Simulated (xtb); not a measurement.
# Si2N2H5O (SMILES O[Si]1N[SiH2]N1): GFN-FF

Aim: the energy change on altering one bond length of Si2N2H5O at GFN-FF, from 2 runs. 

Program for the calculation: xtb 6.7.1.

7 further runs of the same task are left out: 7 set aside as unsound or not needed.

## Step 1: The system as given

Si2N2H5O has 10 atoms, charge 0, and is taken as a doublet. SMILES: `O[Si]1N[SiH2]N1`. The shape is that of a GFN2-xTB optimisation. This is one conformer, not always the lowest.

Bond lengths: O1–Si2 1.621 Å, Si2–N3 1.760 Å, N3–Si4 1.738 Å, Si2–N5 1.760 Å, Si4–N5 1.738 Å, O1–H6 0.961 Å, N3–H7 1.003 Å, Si4–H8 1.459 Å, Si4–H9 1.459 Å, N5–H10 1.003 Å. Some angles: O1–Si2–N3 114.8°, O1–Si2–N5 114.8°, N3–Si2–N5 82.9°, Si2–N3–Si4 95.9°, N3–Si4–N5 84.2°, Si2–N5–Si4 95.9°, Si2–O1–H6 120.0°, Si2–N3–H7 130.4°, Si4–N3–H7 129.3°, N3–Si4–H8 115.3°.

## Step 2: Energy and gradient at GFN-FF

The input, input.xyz:

```xyz
10

O     -0.02237000     2.40554000     0.65851000
Si     0.74691000     1.10923000     0.06237000
N      0.53325000    -0.36928000     0.99347000
Si    -0.13618000    -1.30457000    -0.30997000
N     -0.15240000     0.21321000    -1.15664000
H     -0.94071000     2.33573000     0.93260000
H      0.98671000    -0.68107000     1.83261000
H      0.75063000    -2.31913000    -0.86873000
H     -1.48052000    -1.78577000    -0.01041000
H     -0.28533000     0.39612000    -2.13381000
```

Launch:

```
xtb --grad --uhf 1 --gfnff --parallel 1 -- input.xyz | tee run.log
```

Log:

```text
* xtb version 6.7.1
[...]
         ::                     SUMMARY                     ::
         :::::::::::::::::::::::::::::::::::::::::::::::::::::
         :: total energy              -1.460621767658 Eh    ::
         :: gradient norm              0.076588529987 Eh/a0 ::
         ::.................................................::
         :: bond energy               -1.479712940154 Eh    ::
         :: angle energy               0.055742334427 Eh    ::
         :: torsion energy             0.007582771198 Eh    ::
         :: repulsion energy           0.073858162146 Eh    ::
         :: electrostat energy        -0.113207636203 Eh    ::
         :: dispersion energy         -0.005032488119 Eh    ::
         :: HB energy                 -0.000000011704 Eh    ::
         :: XB energy                  0.000000000000 Eh    ::
         :: bonded atm energy          0.000148040752 Eh    ::
         :: external energy            0.000000000000 Eh    ::
         :: add. restraining           0.000000000000 Eh    ::
         :: total charge               0.000000000000 e     ::
[...]
molecular dipole:
                 x           y           z       tot (Debye)
 q only:        0.097      -0.691      -0.219       1.860
           -------------------------------------------------
          | TOTAL ENERGY               -1.460621767658 Eh   |
          | GRADIENT NORM               0.076588529987 Eh/α |
           -------------------------------------------------
########################################################################
[WARNING] Runtime exception occurred
-1- gfnff_setup: Could not read topology file.
########################################################################
[...]
```

Standard error:

```text
normal termination of xtb
```

Run time: 0.025 s. Hardware: 1 thread of Intel Xeon Platinum 8259CL at 2.50GHz (Skylake/Cascade Lake), shared host.

## Step 3: The distorted shape, same level

The input, in.coord:

```
$coord angs
     0.0175110     2.3506640     0.9516740  O
     0.7867910     1.0543540     0.3555340  Si
     0.5731310    -0.4241560     1.2866340  N
    -0.0962990    -1.3594460    -0.0168060  Si
    -0.1125190     0.1583340    -0.8634760  N
    -0.9008290     2.2808540     1.2257640  H
     1.0265910    -0.7359460     2.1257740  H
     0.7905110    -2.3740060    -0.5755660  H
    -1.4406390    -1.8406460     0.2827540  H
    -0.2853300     0.3961200    -2.1338100  H
$end
```

Launch:

```
xtb in.coord -u 1 --gff --grad > run.log
```

Log:

```text
* xtb version 6.7.1
[...]
         ::                     SUMMARY                     ::
         :::::::::::::::::::::::::::::::::::::::::::::::::::::
         :: total energy              -1.415809430789 Eh    ::
         :: gradient norm              0.234280898150 Eh/a0 ::
         ::.................................................::
         :: bond energy               -1.423198536075 Eh    ::
         :: angle energy               0.055122232960 Eh    ::
         :: torsion energy             0.004958971503 Eh    ::
         :: repulsion energy           0.064755910402 Eh    ::
         :: electrostat energy        -0.112443411705 Eh    ::
         :: dispersion energy         -0.005085166221 Eh    ::
         :: HB energy                 -0.000000011704 Eh    ::
         :: XB energy                  0.000000000000 Eh    ::
         :: bonded atm energy          0.000080580052 Eh    ::
         :: external energy            0.000000000000 Eh    ::
         :: add. restraining           0.000000000000 Eh    ::
         :: total charge               0.000000000000 e     ::
[...]
molecular dipole:
                 x           y           z       tot (Debye)
 q only:        0.102      -0.707      -0.153       1.856
           -------------------------------------------------
          | TOTAL ENERGY               -1.415809430789 Eh   |
          | GRADIENT NORM               0.234280898150 Eh/α |
           -------------------------------------------------
########################################################################
[WARNING] Runtime exception occurred
-1- gfnff_setup: Could not read topology file.
########################################################################
[...]
```

Standard error:

```text
normal termination of xtb
```

Run time: 0.038 s. Hardware: 1 thread of Intel Xeon Platinum 8259CL at 2.50GHz (Skylake/Cascade Lake), shared host.

## Step 4: Summary of results

Level: GFN-FF.

| quantity | value |
| --- | --- |
| first shape: steric energy (arbitrary zero) | -1.46062 Eh |
| first shape: dipole moment (from atomic charges) | 1.86 D |
| first shape: dispersion energy | -13.21 kJ/mol |
| first shape: largest force on an atom | 2.484 eV/Å |
| distorted shape: steric energy (arbitrary zero) | -1.41581 Eh |
| distorted shape: dipole moment (from atomic charges) | 1.86 D |
| distorted shape: dispersion energy | -13.35 kJ/mol |
| distorted shape: largest force on an atom | 8.892 eV/Å |
| energy change with the N5–H10 bond stretched from 1.003 to 1.304 Å | 1.219 eV |

What this shows: With the N5–H10 bond stretched from 1.003 to 1.304 Å the energy rises by 1.22 eV (118 kJ/mol). The first shape isn't relaxed at this level, so the change isn't measured from a minimum. The largest force (first shape) is 2.48 eV/Å: the shape isn't a stationary point for this species at this level.
